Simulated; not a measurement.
**NaPr: one candidate of a structure search**

Aim: relax a trial structure of NaPr and see where it ends.

Method: DFT PBE, scalar-relativistic, plane waves, PAW; 4f electrons in the core of a trivalent norm-conserving potential.

### 1 The system as given

It takes space group Pm-3m (No. 221, cubic). The conventional cell has a = 4.027 Å, b = 4.027 Å, c = 4.027 Å, α = 90.00°, β = 90.00°, γ = 90.00°. Na (site symmetry m-3m) has 8 Pr at 3.49 Å in its first shell of neighbours. Pr (site symmetry m-3m) is surrounded by 8 Na at 3.49 Å.

As a file:

```xyz
2
Lattice="4.0268 0.0000 0.0000 0.0000 4.0268 0.0000 0.0000 0.0000 4.0268" Properties=species:S:1:pos:R:3 pbc="T T T"
Na    0.0000    0.0000    0.0000
Pr    2.0134    2.0134    2.0134
```

A structure generator made this guess: species swapped into a database cell of LaMg (Pm-3m, No. 221), with Pr on the La sites and Na on the Mg sites. Lengths come from tabulated atomic sizes and are only a guess.

### 2 A first look at the guess

Contents of input.yaml:

```yaml
crystal:
  lattice:
    - [4.02682546, 0.0, 0.0]
    - [0.0, 4.02682546, 0.0]
    - [0.0, 0.0, 4.02682546]
  atoms:
    - { symbol: Na, position: [0.0, 0.0, 0.0] }
    - { symbol: Pr, position: [0.5, 0.5, 0.5] }
basis:
  ecutwfc: 660
kpoints:
  mp_grid: { grid: [4, 4, 4] }
hamiltonian:
  xc: pbe
  pseudopotentials:
    kind: paw
    paw: { Pr: "pseudopotentials/pbe/nc/lanthanide_3plus/Pr.nc.paw" }
scf:
  occupations: { method: gaussian, width: 0.1 }
  lower_state_search: "off"
output:
  forces: true
  stress: true
  eigenvalues: true
```

Launch:

```console
dft run input.yaml --threads 1 --pin off --max-ram 2560MiB --backend cpu --events-out ev --progress --plain --runs-dir out
```

The program printed (excerpt; [...] marks lines left out):

```text
[...]
SCF converged after 7 iterations
Free energy (F): -2488.258682 eV
[...]
E sigma→0 (E₀):  -2488.251733 eV
Entropy (-TS):   -0.013898 eV (-6.949 meV/atom)
Fermi energy:    7.110797 eV
[...]
--- Forces (eV/Å), atoms counted from 1 ---
  atom   1  Na    -0.00000000     0.00000000     0.00000000
  atom   2  Pr     0.00000000     0.00000000    -0.00000000
[...]
--- Stress (GPa, compression-positive) ---
        1.727049       0.000000       0.000000
       -0.000000       1.727049       0.000000
        0.000000       0.000000       1.727049
  P = ⅓ Tr σ = 1.7270 GPa (17.270 kbar)
--- Band table (eV; the first three rows and the last of 10) ---
  k-point 0: bands = ["-44.7300", "-29.7926", "-16.6662", "-16.6662", "-16.6662", "-11.5707", "-11.5707", "-11.5707", "3.3830", "6.6185", "6.6185", "10.3189", "10.3189", "10.3189"]
[...]
```

It took 4.4 s on 1 thread of AMD EPYC (Zen 3), shared host; peak memory 0.31 GiB.

Read-out: pressure 1.7 GPa, largest force 0.00 eV/Å, gap on this mesh none (metal). The coarse relaxation is skipped.

### 3 Relaxation on the finer mesh

Changes to input.yaml since step 2:

```diff
@@ -11,3 +11,3 @@
 kpoints:
-  mp_grid: { grid: [4, 4, 4] }
+  mp_grid: { grid: [14, 14, 14] }
 hamiltonian:
@@ -19,3 +19,2 @@
   occupations: { method: gaussian, width: 0.1 }
-  lower_state_search: "off"
 output:
@@ -24 +23,6 @@
   eigenvalues: true
+relax:
+  adjacent_minimum: "off"
+  f_tol: 0.01
+  max_steps: 80
+  cell: { stress_tol: 0.05 }
```

Launch:

```console
dft run input.yaml --threads 1 --pin off --max-ram 2560MiB --backend cpu --events-out ev --progress --plain --runs-dir out
```

The program printed:

```text
Warning: RAYON_NUM_THREADS=1 ignored (pool sized by the plan → 1); use --threads N
Pr: read from a norm-conserving record beside PAW files; such a site has no one-centre terms, and under a hybrid no exact exchange with its core (scaled_semilocal), whatever hamiltonian.pseudopotentials.frozen_core_exchange says
Engine: dft, x86_64-unknown-linux-gnu
Pseudopotentials: kind: paw
Pseudopotential: Na, paw, valence charge 9, recommended cutoff 420 eV (normal), Na.paw
Pseudopotential: Pr, nc, valence charge 11, recommended cutoff 653.07327 eV (normal), <dir>
Functional definition: PBE
  parameter kappa = 0.804
  parameter beta = 0.06672455060314922
  exchange = pbe_x(kappa = kappa, mu = beta*pi^2/3)
  correlation = pbe_c(beta = beta)
Crystal: 2 atoms, lattice volume = 65.296 Å³
Basis set: ecut = 660 eV, 2517 PW (Γ), exchange–correlation on 72×72×72 points (8 copies of the dense FFT grid, shifted against one another)
Bands: 14, of which v1, the nominal top of the filled ones, is band 10 counted from 1 (9 counted from 0)
Symmetry: 48 space group operations
Space group: Pm-3m (ITA 221), of the structure as read, at distance tolerance 4.0e-5 Å
k-points: 120 of 2744
Non-local potential: Na, projectors of the file, l = 0: 3, l = 1: 2, l = 2: 1
Non-local potential: Pr, projectors of the file, l = 0: 2, l = 1: 2, l = 2: 2, l = 3: 1
PAW form: soft (Blöchl's): semilocal exchange-correlation on the pseudo side does not see the compensation charge
PAW one-centre angular grid: Na, 110 points (default); XC on 64 Gauss nodes
Initial density: superposition of atomic densities (chi_scale 0.1, normalization cell, long waves kept (reshape's long-wave potential 0.00 eV rms))
Initial wavefunctions: pseudopotential atomic-orbital guess
Functional: x = pbe(κ = 0.804, μ = 0.2195149727645171), c = pbe(β = 0.06672455060314922)
SCF iter   1: F=—  HF=-2488.258427 eV  |F-HF|=—  |Δ(HF+E_count)|=         —  Δρ=7.78e-3  dr2=5.72e-2  ethr=3.10e-3  ⟨swp⟩=4.9  Hψ=7658  notcnv=0
preconditioner: auto → Kerker (q_TF=auto, 2.240 Å⁻¹)  [metal: Δε(μ)=0.025 eV  Ē_g=2.684 eV  σ=0.100 eV  W_gap=0.14  n_scr=18 (ndim 8)  ℏωp=9.2 eV  f_vac=0.000  D(μ)=3.61/eV (n_scr^D=32)]
SCF iter   2: F=—  HF=-2488.251498 eV  |F-HF|=—  |Δ(HF+E_count)|=   6.93e-3  Δρ=4.64e-3  dr2=2.37e-2  ethr=2.86e-4  ⟨swp⟩=1.0  Hψ=2645  notcnv=0
SCF iter   3: F=—  HF=-2488.247131 eV  |F-HF|=—  |Δ(HF+E_count)|=   4.37e-3  Δρ=1.25e-3  dr2=6.50e-4  ethr=1.19e-4  ⟨swp⟩=2.0  Hψ=3113  notcnv=0
SCF iter   4: F=—  HF=-2488.247015 eV  |F-HF|=—  |Δ(HF+E_count)|=   1.16e-4  Δρ=5.15e-4  dr2=1.31e-4  ethr=3.25e-6  ⟨swp⟩=2.0  Hψ=2280  notcnv=0
SCF iter   5: F=—  HF=-2488.247018 eV  |F-HF|=—  |Δ(HF+E_count)|=   3.56e-6  Δρ=1.40e-4  dr2=4.64e-6  ethr=6.55e-7  ⟨swp⟩=2.0  Hψ=2520  notcnv=0
SCF iter   6: F=—  HF=-2488.247045 eV  |F-HF|=—  |Δ(HF+E_count)|=   2.74e-5  Δρ=1.53e-5  dr2=1.00e-7  ethr=2.32e-8  ⟨swp⟩=2.0  Hψ=2902  notcnv=0
SCF iter   7: F=-2488.247046 eV  HF=-2488.247046 eV  |F-HF|=4.65e-10  |Δ(HF+E_count)|=   1.10e-7  Δρ=2.36e-6  dr2=4.97e-9  ethr=5.00e-10  ⟨swp⟩=5.0  Hψ=7566  notcnv=0
SCF 1 converged in 7 iterations: F = -2488.247046 eV  dr2 = 4.97e-9
relax step   1: F+E_penalty+E_count = -2488.24704560 eV  Δ(F+E_penalty+E_count) = +0.000e0 eV  max|allowed force component| = 5.331e-29 eV/Å  Δτ_max = 0.0000 Å  P = +1.524 GPa  Ω = 65.296 Å³  (7 SCF iters, dr2 threshold 1.00e-7 eV, accepted)
Crystal: 2 atoms, lattice volume = 67.806 Å³
Basis set: ecut = 660 eV, 2553 PW (Γ), exchange–correlation on 72×72×72 points (8 copies of the dense FFT grid, shifted against one another)
Initial density: handed on by an earlier stage of this run
Initial wavefunctions: those handed on with the density
iter 1 solved again at ethr=2.50e-6 eV; its pass at ethr=3.10e-3 eV (dr2=5.00e-4 eV) is discarded
SCF iter   1: F=—  HF=-2488.263756 eV  |F-HF|=—  |Δ(HF+E_count)|=         —  Δρ=6.36e-4  dr2=5.04e-4  ethr=2.50e-6  ⟨swp⟩=2.1  Hψ=11277  notcnv=0
preconditioner: auto → Kerker (q_TF=auto, 2.226 Å⁻¹)  [metal: Δε(μ)=0.017 eV  Ē_g=2.564 eV  σ=0.100 eV  W_gap=0.10  n_scr=18 (ndim 8)  ℏωp=9.0 eV  f_vac=0.000  D(μ)=3.81/eV (n_scr^D=32)]
SCF iter   2: F=—  HF=-2488.263663 eV  |F-HF|=—  |Δ(HF+E_count)|=   9.30e-5  Δρ=4.16e-4  dr2=2.63e-4  ethr=2.50e-6  ⟨swp⟩=1.0  Hψ=1680  notcnv=0
SCF iter   3: F=—  HF=-2488.263564 eV  |F-HF|=—  |Δ(HF+E_count)|=   9.98e-5  Δρ=8.39e-5  dr2=1.11e-5  ethr=1.31e-6  ⟨swp⟩=2.0  Hψ=1934  notcnv=0
SCF iter   4: F=—  HF=-2488.263596 eV  |F-HF|=—  |Δ(HF+E_count)|=   3.24e-5  Δρ=4.04e-5  dr2=7.89e-7  ethr=5.53e-8  ⟨swp⟩=2.1  Hψ=2676  notcnv=0
SCF iter   5: F=-2488.263596 eV  HF=-2488.263596 eV  |F-HF|=1.09e-8  |Δ(HF+E_count)|=   1.70e-7  Δρ=9.32e-6  dr2=6.66e-8  ethr=1.00e-9  ⟨swp⟩=5.1  Hψ=7719  notcnv=0
SCF 2 converged in 5 iterations: F = -2488.263596 eV  dr2 = 6.66e-8
relax step   2: F+E_penalty+E_count = -2488.26359621 eV  Δ(F+E_penalty+E_count) = -1.655e-2 eV  max|allowed force component| = 6.245e-31 eV/Å  Δτ_max = 0.0000 Å  P = +0.618 GPa  Ω = 67.806 Å³  energy of the carried Pulay correction = -3.514e-5 eV  (5 SCF iters, dr2 threshold 2.00e-7 eV, accepted)
Crystal: 2 atoms, lattice volume = 69.633 Å³
Basis set: ecut = 660 eV, 2721 PW (Γ), exchange–correlation on 72×72×72 points (8 copies of the dense FFT grid, shifted against one another)
iter 1 solved again at ethr=1.03e-6 eV; its pass at ethr=3.10e-3 eV (dr2=2.06e-4 eV) is discarded
SCF iter   1: F=—  HF=-2488.267328 eV  |F-HF|=—  |Δ(HF+E_count)|=         —  Δρ=4.08e-4  dr2=2.09e-4  ethr=1.03e-6  ⟨swp⟩=2.7  Hψ=11771  notcnv=0
preconditioner: auto → Kerker (q_TF=auto, 2.216 Å⁻¹)  [metal: Δε(μ)=0.013 eV  Ē_g=2.510 eV  σ=0.100 eV  W_gap=0.07  n_scr=18 (ndim 8)  ℏωp=8.9 eV  f_vac=0.000  D(μ)=3.88/eV (n_scr^D=32)]
SCF iter   2: F=—  HF=-2488.267291 eV  |F-HF|=—  |Δ(HF+E_count)|=   3.74e-5  Δρ=2.62e-4  dr2=1.06e-4  ethr=1.03e-6  ⟨swp⟩=1.0  Hψ=1680  notcnv=0
SCF iter   3: F=—  HF=-2488.267282 eV  |F-HF|=—  |Δ(HF+E_count)|=   8.60e-6  Δρ=5.58e-5  dr2=4.68e-6  ethr=5.30e-7  ⟨swp⟩=2.0  Hψ=1932  notcnv=0
SCF iter   4: F=—  HF=-2488.267280 eV  |F-HF|=—  |Δ(HF+E_count)|=   1.71e-6  Δρ=2.82e-5  dr2=4.31e-7  ethr=2.34e-8  ⟨swp⟩=2.0  Hψ=2659  notcnv=0
SCF iter   5: F=-2488.267281 eV  HF=-2488.267281 eV  |F-HF|=5.26e-9  |Δ(HF+E_count)|=   1.08e-7  Δρ=6.82e-6  dr2=3.46e-8  ethr=1.00e-9  ⟨swp⟩=4.9  Hψ=7235  notcnv=0
SCF 3 converged in 5 iterations: F = -2488.267281 eV  dr2 = 3.46e-8
relax step   3: F+E_penalty+E_count = -2488.26728051 eV  Δ(F+E_penalty+E_count) = -3.684e-3 eV  max|allowed force component| = 2.153e-30 eV/Å  Δτ_max = 0.0000 Å  P = +0.044 GPa  Ω = 69.633 Å³  energy of the carried Pulay correction = -5.989e-5 eV  (5 SCF iters, dr2 threshold 2.00e-7 eV, accepted)
Initial wavefunctions: pseudopotential atomic-orbital guess (no wavefunctions were taken with the density)
iter 1 solved again at ethr=2.51e-8 eV; its pass at ethr=3.10e-3 eV (dr2=5.02e-6 eV) is discarded
SCF iter   1: F=—  HF=-2488.267198 eV  |F-HF|=—  |Δ(HF+E_count)|=         —  Δρ=1.12e-4  dr2=1.64e-7  ethr=2.51e-8  ⟨swp⟩=4.1  Hψ=13727  notcnv=0
preconditioner: auto → Kerker (q_TF=auto, 2.216 Å⁻¹)  [metal: Δε(μ)=0.015 eV  Ē_g=2.508 eV  σ=0.100 eV  W_gap=0.09  n_scr=18 (ndim 8)  ℏωp=8.9 eV  f_vac=0.000  D(μ)=3.90/eV (n_scr^D=32)]
SCF iter   2: F=—  HF=-2488.267305 eV  |F-HF|=—  |Δ(HF+E_count)|=   1.08e-4  Δρ=5.64e-5  dr2=4.77e-8  ethr=8.21e-10  ⟨swp⟩=2.0  Hψ=2905  notcnv=0
SCF iter   3: F=—  HF=-2488.267328 eV  |F-HF|=—  |Δ(HF+E_count)|=   2.29e-5  Δρ=1.76e-6  dr2=1.54e-9  ethr=2.39e-10  ⟨swp⟩=2.0  Hψ=2920  notcnv=0
SCF iter   4: F=—  HF=-2488.267328 eV  |F-HF|=—  |Δ(HF+E_count)|=   9.63e-9  Δρ=5.93e-7  dr2=7.29e-11  ethr=7.72e-12  ⟨swp⟩=2.0  Hψ=2681  notcnv=0
SCF iter   5: F=-2488.267328 eV  HF=-2488.267328 eV  |F-HF|=2.50e-11  |Δ(HF+E_count)|=  8.84e-10  Δρ=1.22e-7  dr2=5.32e-12  ethr=1.00e-12  ⟨swp⟩=6.5  Hψ=8186  notcnv=0
SCF 4 converged in 5 iterations: F = -2488.267328 eV  dr2 = 5.32e-12
relax step   4: F+E_penalty+E_count = -2488.26732836 eV  Δ(F+E_penalty+E_count) = -4.784e-5 eV  max|allowed force component| = 3.714e-30 eV/Å  Δτ_max = 0.0000 Å  P = +0.043 GPa  Ω = 69.633 Å³  stress off target by 4.34e-2 GPa  SCF on the basis re-selected at this cell (its energy is not comparable with the rows above)  (5 SCF iters)
basis re-selected at this cell: Δ(F+E_penalty+E_count) = -4.784e-5 eV, ΔP = -0.000 GPa vs the last step (what re-selecting the basis moved, of the pressure what is left beyond the Pulay correction that the steps carried, after the strain that the cell walked since its last selection, with what the two solves' SCF thresholds leave and, on support functions, any second-order correction that the steps lacked; it is no measure of the basis error at this ecutwfc). This SCF's stress stands 4.34e-2 GPa from its target on what of the cell is left free (relax.cell.stress_tol is 5.00e-2 GPa) and its largest allowed force component is 3.71e-30 eV/Å (relax.f_tol is 1.00e-2 eV/Å): within both
SCF converged after 5 iterations
Free energy (F): -2488.267328 eV
Harris-Foulkes:  -2488.267328 eV  (|F-HF|=2.50e-11)
Internal energy: -2488.247853 eV  (E = F + TS)
E sigma→0 (E₀):  -2488.257591 eV
Entropy (-TS):   -0.019476 eV (-9.738 meV/atom)
Fermi energy:    6.478773 eV
--- Per-component energies (eV) ---
  E_band       = -307.357002
  E_kinetic    = 351.876589
  E_local      = -1831.665986  (includes V_loc(G=0)·N_el)
  E_nonlocal   = 177.743481
  E_hartree    = 628.101787
  E_xc         = -270.284178
  E_vxc        = -221.790447  (∫ρ·V_xc dr)
  E_paw        = -263.126863  (= ΣΔE_a)
  E_vpaw       = -39.724176  (= ΣTr[D̂ρ^β])
  E_aug_tail   = 0.000002  (compensation charges beyond the density's cutoff)
  E_ewald      = -1280.892686
  E_smearing   = -0.019476  (= −TS)
  E_closure    = 0.000000  (closes the sum)
  Σ components = -2488.267328   (vs F -2488.267328, Δ=0.00e0)
--- Forces (eV/Å), atoms counted from 1 ---
  atom   1  Na    -0.00000000     0.00000000    -0.00000000
  atom   2  Pr     0.00000000     0.00000000    -0.00000000
  max |Σ_I F_I| component: 7.30e-30 eV/Å
--- Stress (GPa, compression-positive) ---
        0.043428       0.000000      -0.000000
        0.000000       0.043428       0.000000
       -0.000000       0.000000       0.043428
  P = ⅓ Tr σ = 0.0434 GPa (0.434 kbar)
--- Band table (eV; the first three rows and the last of 120) ---
  k-point 0: bands = ["-45.2971", "-30.5381", "-17.2307", "-17.2307", "-17.2307", "-12.3226", "-12.3226", "-12.3226", "2.8904", "6.0996", "6.0996", "9.4954", "9.4954", "9.4954"]
  k-point 1: bands = ["-45.2971", "-30.5375", "-17.2311", "-17.2307", "-17.2307", "-12.3339", "-12.3218", "-12.3218", "2.9515", "6.1215", "6.1375", "9.3742", "9.3742", "9.5052"]
  k-point 2: bands = ["-45.2971", "-30.5359", "-17.2321", "-17.2304", "-17.2304", "-12.3654", "-12.3195", "-12.3195", "3.1296", "6.1847", "6.2360", "9.0850", "9.0850", "9.5327"]
  k-point 119: bands = ["-45.2966", "-30.5039", "-17.2367", "-17.2367", "-17.2367", "-12.4921", "-12.4921", "-12.4921", "5.9167", "5.9167", "5.9167", "10.4710", "10.4710", "10.4710"]
--- Relaxed structure (3 steps of the walk, 3 accepted, 1 SCFs on fresh bases) ---
  F+E_penalty+E_count = -2488.26732836 eV   max|allowed force component| = 3.714e-30 eV/Å   (the final SCF, on the basis selected at the relaxed cell)
  cell:  # Å, volume = 69.6327 Å³
    - [4.114064894473364, -1.6049416203226964e-34, -3.851859888774472e-34]
    - [-4.172848212839011e-34, 4.114064894473364, 0.0]
    - [0.0, 6.419766481290786e-35, 4.114064894473364]
  atoms:
    - { symbol: Na, position: [8.868015613515068e-35, 6.97484374085091e-36, 1.992812497390117e-36] }
    - { symbol: Pr, position: [0.5, 0.5, 0.5] }
```

Run time: 1.9 min. Hardware: 1 thread of AMD EPYC (Zen 3), shared host; peak memory 0.5 GiB.

Relaxation path:

| step | energy from step 1 (eV/cell) | largest force component (eV/Å) | pressure (GPa) | volume (Å³) |
| --- | --- | --- | --- | --- |
| 1 | 0.0000 | 0.0000 | 1.52 | 65.30 |
| 2 | -0.0165 | 0.0000 | 0.62 | 67.81 |
| 3 | -0.0202 | 0.0000 | 0.04 | 69.63 |
| 4 | -0.0203 | 0.0000 | 0.04 | 69.63 |

Step 1 is the start. Step 4 repeats the geometry before it on a plane-wave basis chosen anew for that cell, so its energy need not be comparable with the rows above.

|  | before | after | change |
| --- | --- | --- | --- |
| a (Å) | 4.027 | 4.114 | +2.2 % |
| b (Å) | 4.027 | 4.114 | +2.2 % |
| c (Å) | 4.027 | 4.114 | +2.2 % |
| volume (Å³/atom) | 32.65 | 34.82 | +6.6 % |
| shortest distance (Å) | 3.487 | 3.563 | +2.2 % |
| space group (0.01 Å) | Pm-3m | Pm-3m | same |

The run keeps the 48 symmetry operations of the start, so it could not have lowered the symmetry.

### 4 Relaxation repeated from the relaxed cell

Changes to input.yaml since step 3:

```diff
@@ -2,5 +2,5 @@
   lattice:
-    - [4.02682546, 0.0, 0.0]
-    - [0.0, 4.02682546, 0.0]
-    - [0.0, 0.0, 4.02682546]
+    - [4.1140648945, 0.0, 0.0]
+    - [0.0, 4.1140648945, 0.0]
+    - [0.0, 0.0, 4.1140648945]
   atoms:
```

Launch:

```console
dft run input.yaml --threads 1 --pin off --max-ram 2560MiB --backend cpu --events-out ev --progress --plain --runs-dir out
```

The program printed (excerpt; [...] marks lines left out):

```text
Warning: RAYON_NUM_THREADS=1 ignored (pool sized by the plan → 1); use --threads N
Pr: read from a norm-conserving record beside PAW files; such a site has no one-centre terms, and under a hybrid no exact exchange with its core (scaled_semilocal), whatever hamiltonian.pseudopotentials.frozen_core_exchange says
[...]
[... 4 set-up lines as earlier in the session ...]
[...]
Crystal: 2 atoms, lattice volume = 69.633 Å³
Basis set: ecut = 660 eV, 2721 PW (Γ), exchange–correlation on 72×72×72 points (8 copies of the dense FFT grid, shifted against one another)
Bands: 14, of which v1, the nominal top of the filled ones, is band 10 counted from 1 (9 counted from 0)
[... 1 set-up line as earlier in the session ...]
[...]
  atom   1  Na     0.00000000    -0.00000000    -0.00000000
  atom   2  Pr    -0.00000000     0.00000000     0.00000000
[...]
--- Stress (GPa, compression-positive) ---
        0.043427       0.000000       0.000000
       -0.000000       0.043427       0.000000
        0.000000       0.000000       0.043427
  P = ⅓ Tr σ = 0.0434 GPa (0.434 kbar)
--- Band table (eV; the first three rows and the last of 120) ---
  k-point 0: bands = ["-45.2971", "-30.5381", "-17.2307", "-17.2307", "-17.2307", "-12.3226", "-12.3226", "-12.3226", "2.8904", "6.0996", "6.0996", "9.4954", "9.4954", "9.4954"]
[...]
--- Relaxed structure (1 steps of the walk, 1 accepted, 1 SCFs on fresh bases) ---
  F+E_penalty+E_count = -2488.26732836 eV   max|allowed force component| = 1.422e-28 eV/Å   (the final SCF, on the basis selected at the relaxed cell)
  cell:  # Å, volume = 69.6327 Å³
    - [4.1140648945, 0.0, 0.0]
    - [0.0, 4.1140648945, 0.0]
    - [0.0, 0.0, 4.1140648945]
  atoms:
    - { symbol: Na, position: [0.0, 0.0, 0.0] }
    - { symbol: Pr, position: [0.5000000000000001, 0.5000000000000001, 0.5000000000000001] }
```

Wall time 62 s (1 thread of AMD EPYC (Zen 3), shared host); peak memory 0.5 GiB.

Relaxation path:

| step | E - E(step 1) (eV/cell) | largest force component (eV/Å) | pressure (GPa) | volume (Å³) |
| --- | --- | --- | --- | --- |
| 1 | 0.0000 | 0.0000 | 0.04 | 69.63 |
| 2 | 0.0000 | 0.0000 | 0.04 | 69.63 |

Step 1 is the start. Step 2 repeats the geometry before it on a plane-wave basis chosen anew for that cell, so its energy need not be comparable with the rows above.

|  | before | after | change |
| --- | --- | --- | --- |
| a (Å) | 4.114 | 4.114 | 0.0 % |
| b (Å) | 4.114 | 4.114 | 0.0 % |
| c (Å) | 4.114 | 4.114 | 0.0 % |
| volume (Å³/atom) | 34.82 | 34.82 | 0.0 % |
| shortest distance (Å) | 3.563 | 3.563 | 0.0 % |
| space group (0.01 Å) | Pm-3m | Pm-3m | same |

The run keeps the 48 symmetry operations of the start, so it could not have lowered the symmetry.

### 5 Variant: starting moments, spin_polarized true, ecutwfc left out

Changes to input.yaml since step 4:

```diff
@@ -6,6 +6,4 @@
   atoms:
-    - { symbol: Na, position: [0.0, 0.0, 0.0] }
-    - { symbol: Pr, position: [0.5, 0.5, 0.5] }
-basis:
-  ecutwfc: 660
+    - { symbol: Na, position: [0.0, 0.0, 0.0], spin: 1.0 }
+    - { symbol: Pr, position: [0.5, 0.5, 0.5], spin: 1.0 }
 kpoints:
@@ -21,4 +19,4 @@
   forces: true
+  eigenvalues: true
   stress: true
-  eigenvalues: true
 relax:
@@ -28 +26,3 @@
   cell: { stress_tol: 0.05 }
+magnetization:
+  spin_polarized: true
```

Launch:

```console
dft run input.yaml --threads 1 --pin off --max-ram 2560MiB --backend cpu --events-out ev --progress --plain --runs-dir out
```

The program printed (excerpt; [...] marks lines left out):

```text
Warning: RAYON_NUM_THREADS=1 ignored (pool sized by the plan → 1); use --threads N
Pr: read from a norm-conserving record beside PAW files; such a site has no one-centre terms, and under a hybrid no exact exchange with its core (scaled_semilocal), whatever hamiltonian.pseudopotentials.frozen_core_exchange says
[...]
[... 4 set-up lines as earlier in the session ...]
[...]
Crystal: 2 atoms, lattice volume = 69.633 Å³
Basis set: ecut = 653.07327 eV, 2601 PW (Γ), exchange–correlation on 72×72×72 points (8 copies of the dense FFT grid, shifted against one another)
Bands: 15, of which v1, the nominal top of the filled ones, is band 10 counted from 1 (9 counted from 0)
[... 1 set-up line as earlier in the session ...]
[...]
--- Stress (GPa, compression-positive) ---
        0.041963      -0.000000      -0.000000
       -0.000000       0.041963      -0.000000
       -0.000000      -0.000000       0.041963
  P = ⅓ Tr σ = 0.0420 GPa (0.420 kbar)
--- Band table (eV; the first three rows and the last of 240) ---
  k-point 0 ↑: bands = ["-45.3393", "-30.6003", "-17.2720", "-17.2720", "-17.2720", "-12.4090", "-12.4090", "-12.4090", "2.7340", "5.8564", "5.8564", "9.4060", "9.4060", "9.4060", "12.1604"]
[...]
--- Relaxed structure (2 steps of the walk, 2 accepted, 1 SCFs on fresh bases) ---
  F+E_penalty+E_count = -2488.27015008 eV   max|allowed force component| = 9.532e-31 eV/Å   (the final SCF, on the basis selected at the relaxed cell)
  cell:  # Å, volume = 69.7892 Å³
    - [4.117143346220714, -8.024708101613482e-36, -8.024708101613482e-36]
    - [-8.024708101613482e-36, 4.117143346220714, -4.012354050806741e-36]
    - [-8.024708101613482e-36, -4.012354050806741e-36, 4.117143346220714]
  atoms:
    - { symbol: Na, position: [-6.28363963558109e-89, 2.4381932186891154e-37, -3.141819817790545e-89] }
    - { symbol: Pr, position: [0.5, 0.5, 0.5] }
```

Run time: 4.2 min. Hardware: 1 thread of AMD EPYC (Zen 3), shared host; peak memory 0.67 GiB.

```tsv
run	ending	energy change	pressure (GPa)	gap (eV)	abs. moment (μB)	force (eV/Å)	cycles	time
step 4	converged	0	0.0	0.00	0.00	0.00	-	62 s
variant	converged	-1.4 meV/atom	0.0	0.00	0.66	0.00	-	4.2 min
```

Changing the spin polarisation and cutoff moves the energy by -1.4 meV/atom, and the absolute moment goes from 0.00 to 0.66 μB and the final volume goes from 69.63 to 69.79 Å³. Cost: 4.2 min against 62 s.

### 6 What came out

| quantity | value |
| --- | --- |
| symmetry at the end (tolerance 0.05 Å) | space group Pm-3m (No. 221) |
| conventional cell | a = 4.114 Å, b = 4.114 Å, c = 4.114 Å, α = 90.00°, β = 90.00°, γ = 90.00° |
| volume | 34.82 Å³/atom |
| energy over the elements | +0.36 eV/atom |
| gap on the mesh | none (metal) |

The space group Pm-3m (No. 221) is kept, and the volume per atom grows by 6.6 % from the first guess. With a positive formation energy it can't be a ground state. No finished test with a distortion of lower symmetry is shown, so the end may be a saddle point. Spin-orbit coupling is left out for Pr. The lanthanide's 4f electrons sit in the core of its potential, so it is trivalent by construction and shows no f bands or moments.

